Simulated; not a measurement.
# Alloy of AlN and SiC (18 of 96 Al sites, 18 of 96 N sites exchanged), 192 atoms, part 2 of 2

PAW. The steps go on from the part before.

### 3 Single point with HSE06

in.yaml reads:

```yaml
crystal:
  lattice:
    - [12.467007, 0.000000, 0.000000]
    - [0.000000, 16.213392, 0.000000]
    - [0.000000, 0.000000, 9.977918]
  atoms:
    - { symbol: Al, position: [0.122910, 0.052366, 0.240025] }
    - { symbol: Al, position: [0.124644, 0.055486, 0.753800] }
    - { symbol: Al, position: [0.997169, 0.221099, 0.250082] }
    - { symbol: Al, position: [0.998223, 0.223144, 0.746830] }
    - { symbol: Al, position: [0.376084, 0.055582, 0.252262] }
    - { symbol: Al, position: [0.374779, 0.060193, 0.747920] }
    - { symbol: Al, position: [0.245535, 0.219957, 0.746272] }
    - { symbol: Al, position: [0.124910, 0.390971, 0.245598] }
    - { symbol: Al, position: [0.126389, 0.387592, 0.744939] }
    - { symbol: Al, position: [0.002115, 0.554823, 0.248928] }
    - { symbol: Al, position: [0.001440, 0.557755, 0.749732] }
    - { symbol: Al, position: [0.627729, 0.054588, 0.248176] }
    - { symbol: Al, position: [0.625732, 0.054168, 0.747843] }
    - { symbol: Al, position: [0.502285, 0.223994, 0.250386] }
    - { symbol: Al, position: [0.504840, 0.219348, 0.744380] }
    - { symbol: Al, position: [0.376903, 0.389960, 0.243615] }
    - { symbol: Al, position: [0.372723, 0.387114, 0.746071] }
    - { symbol: Al, position: [0.250838, 0.552241, 0.740806] }
    - { symbol: Al, position: [0.125777, 0.722292, 0.252928] }
    - { symbol: Al, position: [0.126685, 0.720817, 0.743802] }
    - { symbol: Al, position: [0.001514, 0.887513, 0.250082] }
    - { symbol: Al, position: [0.998819, 0.890276, 0.749204] }
    - { symbol: Al, position: [0.874345, 0.057236, 0.750509] }
    - { symbol: Al, position: [0.750367, 0.224285, 0.241072] }
    - { symbol: Al, position: [0.752795, 0.221224, 0.745983] }
    - { symbol: Al, position: [0.623600, 0.388422, 0.248894] }
    - { symbol: Al, position: [0.624342, 0.389563, 0.741830] }
    - { symbol: Al, position: [0.501490, 0.553332, 0.246736] }
    - { symbol: Al, position: [0.498830, 0.558677, 0.748538] }
    - { symbol: Al, position: [0.375791, 0.721801, 0.747115] }
    - { symbol: Al, position: [0.251470, 0.889309, 0.253276] }
    - { symbol: Al, position: [0.252147, 0.888791, 0.742956] }
    - { symbol: Al, position: [0.875453, 0.389838, 0.249815] }
    - { symbol: Al, position: [0.874776, 0.388191, 0.751615] }
    - { symbol: Al, position: [0.747972, 0.554009, 0.248481] }
    - { symbol: Al, position: [0.751039, 0.553867, 0.749447] }
    - { symbol: Al, position: [0.624521, 0.720587, 0.247475] }
    - { symbol: Al, position: [0.620059, 0.722634, 0.750968] }
    - { symbol: Al, position: [0.495164, 0.890052, 0.247643] }
    - { symbol: Al, position: [0.498455, 0.888493, 0.741447] }
    - { symbol: Al, position: [0.875573, 0.723771, 0.251055] }
    - { symbol: Al, position: [0.750127, 0.889592, 0.249725] }
    - { symbol: Al, position: [0.999334, 0.111317, 0.502784] }
    - { symbol: Al, position: [0.000110, 0.111422, 0.990617] }
    - { symbol: Al, position: [0.249004, 0.109744, 0.498203] }
    - { symbol: Al, position: [0.249358, 0.112249, 0.002516] }
    - { symbol: Al, position: [0.124313, 0.277972, 0.500890] }
    - { symbol: Al, position: [0.002384, 0.444350, 0.507468] }
    - { symbol: Al, position: [0.000242, 0.445258, 0.990232] }
    - { symbol: Al, position: [0.503262, 0.111985, 0.500447] }
    - { symbol: Al, position: [0.376932, 0.279931, 0.505723] }
    - { symbol: Al, position: [0.373612, 0.275371, 0.987585] }
    - { symbol: Al, position: [0.125550, 0.611307, 0.998371] }
    - { symbol: Al, position: [0.001998, 0.775971, 0.998859] }
    - { symbol: Al, position: [0.747299, 0.111962, 0.502266] }
    - { symbol: Al, position: [0.753152, 0.110326, 0.992053] }
    - { symbol: Al, position: [0.628253, 0.278118, 0.997393] }
    - { symbol: Al, position: [0.497502, 0.445605, 0.507769] }
    - { symbol: Al, position: [0.498980, 0.445905, 0.984273] }
    - { symbol: Al, position: [0.375853, 0.609311, 0.498159] }
    - { symbol: Al, position: [0.373060, 0.609516, 0.996152] }
    - { symbol: Al, position: [0.251325, 0.778187, 0.502716] }
    - { symbol: Al, position: [0.251024, 0.777340, 0.994549] }
    - { symbol: Al, position: [0.125700, 0.941366, 0.999752] }
    - { symbol: Al, position: [0.874417, 0.279141, 0.499120] }
    - { symbol: Al, position: [0.875954, 0.280006, 0.000543] }
    - { symbol: Al, position: [0.751393, 0.443006, 0.501309] }
    - { symbol: Al, position: [0.750014, 0.441564, 0.999117] }
    - { symbol: Al, position: [0.625758, 0.610099, 0.503269] }
    - { symbol: Al, position: [0.624518, 0.611637, 0.994034] }
    - { symbol: Al, position: [0.501262, 0.778196, 0.498631] }
    - { symbol: Al, position: [0.377390, 0.947187, 0.502401] }
    - { symbol: Al, position: [0.370916, 0.946823, 0.994614] }
    - { symbol: Al, position: [0.875233, 0.612000, 0.501872] }
    - { symbol: Al, position: [0.746379, 0.779254, 0.501993] }
    - { symbol: Al, position: [0.746397, 0.779302, 0.000079] }
    - { symbol: Al, position: [0.624977, 0.945999, 0.500074] }
    - { symbol: Al, position: [0.878546, 0.945821, 0.996819] }
    - { symbol: Si, position: [0.252542, 0.222187, 0.251294] }
    - { symbol: Si, position: [0.246662, 0.557218, 0.246770] }
    - { symbol: Si, position: [0.874660, 0.053169, 0.246814] }
    - { symbol: Si, position: [0.370897, 0.720877, 0.248539] }
    - { symbol: Si, position: [0.872172, 0.722722, 0.749492] }
    - { symbol: Si, position: [0.749620, 0.891749, 0.748430] }
    - { symbol: Si, position: [0.128630, 0.276236, 0.001670] }
    - { symbol: Si, position: [0.500269, 0.110689, 0.002445] }
    - { symbol: Si, position: [0.248324, 0.442140, 0.498202] }
    - { symbol: Si, position: [0.251731, 0.444783, 0.997316] }
    - { symbol: Si, position: [0.122055, 0.610553, 0.499918] }
    - { symbol: Si, position: [0.998281, 0.776367, 0.504120] }
    - { symbol: Si, position: [0.628906, 0.278819, 0.498428] }
    - { symbol: Si, position: [0.127773, 0.945151, 0.502557] }
    - { symbol: Si, position: [0.497303, 0.776497, 0.995946] }
    - { symbol: Si, position: [0.873890, 0.610363, 0.001295] }
    - { symbol: Si, position: [0.621127, 0.942822, 0.999736] }
    - { symbol: Si, position: [0.872822, 0.944255, 0.503152] }
    - { symbol: N, position: [0.990695, 0.107244, 0.193922] }
    - { symbol: N, position: [0.250904, 0.117864, 0.197357] }
    - { symbol: N, position: [0.249054, 0.108376, 0.686506] }
    - { symbol: N, position: [0.134104, 0.274334, 0.184711] }
    - { symbol: N, position: [0.123321, 0.276671, 0.688703] }
    - { symbol: N, position: [0.002358, 0.446612, 0.184524] }
    - { symbol: N, position: [0.502160, 0.110278, 0.180916] }
    - { symbol: N, position: [0.501821, 0.106327, 0.689373] }
    - { symbol: N, position: [0.367763, 0.273626, 0.189200] }
    - { symbol: N, position: [0.249905, 0.451843, 0.181352] }
    - { symbol: N, position: [0.129426, 0.610779, 0.189799] }
    - { symbol: N, position: [0.122868, 0.613291, 0.679420] }
    - { symbol: N, position: [0.999533, 0.777073, 0.187827] }
    - { symbol: N, position: [0.990724, 0.774348, 0.688277] }
    - { symbol: N, position: [0.757861, 0.102526, 0.189594] }
    - { symbol: N, position: [0.620678, 0.278067, 0.184190] }
    - { symbol: N, position: [0.626630, 0.276756, 0.680675] }
    - { symbol: N, position: [0.498148, 0.445199, 0.180226] }
    - { symbol: N, position: [0.366443, 0.615040, 0.192943] }
    - { symbol: N, position: [0.370239, 0.614792, 0.686421] }
    - { symbol: N, position: [0.256035, 0.774153, 0.188385] }
    - { symbol: N, position: [0.248817, 0.777168, 0.694622] }
    - { symbol: N, position: [0.124107, 0.939138, 0.190396] }
    - { symbol: N, position: [0.123200, 0.940938, 0.680824] }
    - { symbol: N, position: [0.880354, 0.280032, 0.189896] }
    - { symbol: N, position: [0.876728, 0.280305, 0.689280] }
    - { symbol: N, position: [0.750775, 0.445557, 0.187494] }
    - { symbol: N, position: [0.753840, 0.445064, 0.693378] }
    - { symbol: N, position: [0.625547, 0.611954, 0.185813] }
    - { symbol: N, position: [0.489728, 0.772638, 0.178505] }
    - { symbol: N, position: [0.372216, 0.946800, 0.182025] }
    - { symbol: N, position: [0.375619, 0.949261, 0.699938] }
    - { symbol: N, position: [0.876612, 0.614540, 0.180308] }
    - { symbol: N, position: [0.876954, 0.621767, 0.693362] }
    - { symbol: N, position: [0.751680, 0.779654, 0.188079] }
    - { symbol: N, position: [0.756900, 0.782423, 0.702774] }
    - { symbol: N, position: [0.626568, 0.941309, 0.174957] }
    - { symbol: N, position: [0.631003, 0.939136, 0.696703] }
    - { symbol: N, position: [0.876123, 0.946662, 0.190672] }
    - { symbol: N, position: [0.122028, 0.047759, 0.436073] }
    - { symbol: N, position: [0.003399, 0.221476, 0.435295] }
    - { symbol: N, position: [0.010663, 0.229276, 0.949183] }
    - { symbol: N, position: [0.376434, 0.059664, 0.438924] }
    - { symbol: N, position: [0.383155, 0.060972, 0.945214] }
    - { symbol: N, position: [0.248416, 0.221789, 0.427145] }
    - { symbol: N, position: [0.242150, 0.223769, 0.945077] }
    - { symbol: N, position: [0.129749, 0.388934, 0.432951] }
    - { symbol: N, position: [0.133935, 0.383012, 0.954525] }
    - { symbol: N, position: [0.002410, 0.559675, 0.440312] }
    - { symbol: N, position: [0.991804, 0.563990, 0.945914] }
    - { symbol: N, position: [0.624764, 0.053647, 0.433436] }
    - { symbol: N, position: [0.613035, 0.047149, 0.948974] }
    - { symbol: N, position: [0.504124, 0.223638, 0.439883] }
    - { symbol: N, position: [0.500880, 0.212631, 0.944650] }
    - { symbol: N, position: [0.364467, 0.390855, 0.430887] }
    - { symbol: N, position: [0.366082, 0.388683, 0.952440] }
    - { symbol: N, position: [0.124452, 0.721992, 0.936855] }
    - { symbol: N, position: [0.996345, 0.887033, 0.449050] }
    - { symbol: N, position: [0.997279, 0.883622, 0.938953] }
    - { symbol: N, position: [0.877648, 0.044041, 0.425636] }
    - { symbol: N, position: [0.875388, 0.052090, 0.944519] }
    - { symbol: N, position: [0.624952, 0.389107, 0.938539] }
    - { symbol: N, position: [0.500048, 0.557593, 0.433277] }
    - { symbol: N, position: [0.499321, 0.559950, 0.946439] }
    - { symbol: N, position: [0.374422, 0.720890, 0.423226] }
    - { symbol: N, position: [0.380706, 0.724944, 0.944544] }
    - { symbol: N, position: [0.251108, 0.886281, 0.936415] }
    - { symbol: N, position: [0.881000, 0.391993, 0.437510] }
    - { symbol: N, position: [0.876227, 0.390627, 0.944214] }
    - { symbol: N, position: [0.755447, 0.557985, 0.436414] }
    - { symbol: N, position: [0.759247, 0.559852, 0.947068] }
    - { symbol: N, position: [0.629068, 0.722485, 0.433584] }
    - { symbol: N, position: [0.618557, 0.728561, 0.951167] }
    - { symbol: N, position: [0.504961, 0.885566, 0.949524] }
    - { symbol: N, position: [0.878268, 0.728171, 0.444697] }
    - { symbol: N, position: [0.871777, 0.718076, 0.933231] }
    - { symbol: N, position: [0.758438, 0.891100, 0.439555] }
    - { symbol: N, position: [0.741865, 0.892413, 0.934600] }
    - { symbol: C, position: [0.001137, 0.110680, 0.692333] }
    - { symbol: C, position: [0.999569, 0.447187, 0.700855] }
    - { symbol: C, position: [0.374713, 0.271791, 0.698071] }
    - { symbol: C, position: [0.248060, 0.442550, 0.675889] }
    - { symbol: C, position: [0.747452, 0.107955, 0.692334] }
    - { symbol: C, position: [0.496841, 0.446812, 0.700963] }
    - { symbol: C, position: [0.630397, 0.613606, 0.696173] }
    - { symbol: C, position: [0.498167, 0.778782, 0.690993] }
    - { symbol: C, position: [0.868793, 0.939421, 0.684597] }
    - { symbol: C, position: [0.128658, 0.052361, 0.949520] }
    - { symbol: C, position: [0.240932, 0.552546, 0.430783] }
    - { symbol: C, position: [0.246263, 0.549606, 0.938832] }
    - { symbol: C, position: [0.116215, 0.720801, 0.448682] }
    - { symbol: C, position: [0.746394, 0.222982, 0.435041] }
    - { symbol: C, position: [0.752737, 0.221673, 0.943108] }
    - { symbol: C, position: [0.622334, 0.385630, 0.442173] }
    - { symbol: C, position: [0.244224, 0.892026, 0.446367] }
    - { symbol: C, position: [0.502618, 0.889811, 0.435670] }
kpoints:
  mp_grid: { grid: [1, 1, 1] }
hamiltonian:
  xc: hse06
scf:
  occupations: { method: fermi_dirac, width: 0.01 }
output:
  forces: true
  eigenvalues: true
  populations: true
  eigenstates: { kpoints: [[0, 0, 0]], e_range: [-6.0, 6.0], localisation: true }
```

Launch:

```console
$ dft run in.yaml --threads 8 --pin off --max-ram 118750MiB --runs-dir r --events-out ev --progress --plain --backend cuda --devices 0,
```

From the report of the run (the log itself wasn't saved):

| item | value |
| --- | --- |
| plane waves | 39395 |
| k points | 1 |
| bands | 576 |
| electrons | 768 |
| SCF iterations | 18 |
| outer exchange loops | 2 |
| free energy (eV) | -88079.0022 |
| E at zero smearing (eV) | -88079.0022 |
| Fermi energy (eV) | 10.312 |
| largest force (eV/Å) | 0.198 on atom 138 |

Wall time 86 s (1 × NVIDIA GB300 Max-Q with 8 threads of Arm Neoverse-V2, shared host); peak host memory 8.2 GiB.

Spacing of the frontier levels at the Γ point alone: 2.93 eV (8.845 to 11.778 eV).

The states next to the gap (eigenstates.tsv), from the top filled level:

| level (eV) | spin | filling | atoms sharing it | main element | its share | largest atom |
| --- | --- | --- | --- | --- | --- | --- |
| -0.55 | both | 2.00 | 8.6 | C | 0.60 | C179 (0.24) |
| -0.52 | both | 2.00 | 14.9 | C | 0.59 | C180 (0.18) |
| -0.33 | both | 2.00 | 11.3 | C | 0.62 | C180 (0.24) |
| 0.00 | both | 2.00 | 7.5 | C | 0.65 | C180 (0.26) |
| 2.93 | both | 0.00 | 100.6 | N | 0.50 | – |
| 3.29 | both | 0.00 | 68.6 | N | 0.38 | – |
| 3.32 | both | 0.00 | 64.0 | N | 0.36 | – |
| 3.47 | both | 0.00 | 66.4 | Al | 0.43 | – |

On these atoms HSE06 leaves forces up to 0.20 eV/Å (on N138), as they were relaxed at another level of theory (and may have been on other k points).

### 4 r²SCAN single point

in.yaml: that of step 3 with these lines changed.

```diff
@@ -201,3 +201,3 @@
 hamiltonian:
-  xc: hse06
+  xc: r2scan
 scf:
```

Launch:

```console
$ dft run in.yaml --threads 8 --pin off --max-ram 118750MiB --runs-dir r --events-out ev --progress --plain --backend cuda --devices 0,
```

Only the run's report was kept, not its log:

| item | value |
| --- | --- |
| plane waves | 51215 |
| k points | 1 |
| bands | 576 |
| electrons | 768 |
| SCF iterations | 9 |
| free energy (eV) | -88436.5051 |
| E at zero smearing (eV) | -88436.5051 |
| Fermi energy (eV) | 10.553 |
| largest force (eV/Å) | 0.183 on atom 13 |

It took 9.5 s on 1 × NVIDIA GB300 Max-Q with 8 threads of Arm Neoverse-V2, shared host; peak host memory 4.9 GiB.

Top filled level 9.423 eV, lowest empty level 11.682 eV: 2.26 eV apart at the Γ point alone.

The states next to the gap (eigenstates.tsv), from the top filled level:

| level (eV) | spin | filling | atoms sharing it | main element | its share | largest atom |
| --- | --- | --- | --- | --- | --- | --- |
| -0.58 | both | 2.00 | 7.7 | C | 0.60 | C179 (0.27) |
| -0.56 | both | 2.00 | 9.7 | C | 0.60 | C179 (0.23) |
| -0.53 | both | 2.00 | 17.4 | C | 0.60 | C180 (0.15) |
| -0.34 | both | 2.00 | 10.9 | C | 0.62 | C180 (0.25) |
| 0.00 | both | 2.00 | 7.4 | C | 0.65 | C180 (0.27) |
| 2.26 | both | 0.00 | 101.0 | N | 0.50 | – |
| 2.67 | both | 0.00 | 61.7 | N | 0.38 | – |
| 2.70 | both | 0.00 | 62.6 | N | 0.37 | – |

The largest force by r²SCAN is 0.18 eV/Å, on Al13: the geometry is not this level's minimum.

### 5 Outcome

The summary covers parts 1 to 2. Changes of volume or cell count from the first structure of part 1.

| level | time | k points | top filled to lowest empty (eV) |
| --- | --- | --- | --- |
| PBEsol, relaxation | 17 s (GPU) | (½, ½, ½) | 2.39 |
| HSE06 | 86 s (GPU) | Γ | 2.93 |
| r²SCAN | 9.5 s (GPU) | Γ | 2.26 |

| quantity | value |
| --- | --- |
| relaxation | 8 recorded steps, 17.90 eV gained |
| largest shift | 0.24 Å (N148 and others alike) |
| relaxed cell | a = 12.467 Å, b = 16.213 Å, c = 9.978 Å, α = 90.00°, β = 90.00°, γ = 90.00° |
| mean bonds | Al–C 1.912, Al–N 1.925, C–Si 1.827, N–Si 1.800 Å |

Relaxation gains 17.90 eV, with shifts up to 0.24 Å (N148 and others alike), while the volume changes by +0.6 %. Part of this undoes the random shake of the start. The mean lengths of the listed bonds run from N–Si 1.80 Å to Al–N 1.92 Å. At the same k points, r²SCAN gives a spacing 0.67 eV smaller than the 2.93 eV of HSE06. The relaxation ran on other k points, so part of any difference from the later rows can come from the mesh. Exact exchange costs time: HSE06 ran about 9.1 times as long as r²SCAN on the same kind of device. With one k point the spacing samples only the states that fold onto it, so it can exceed the gap over the zone.
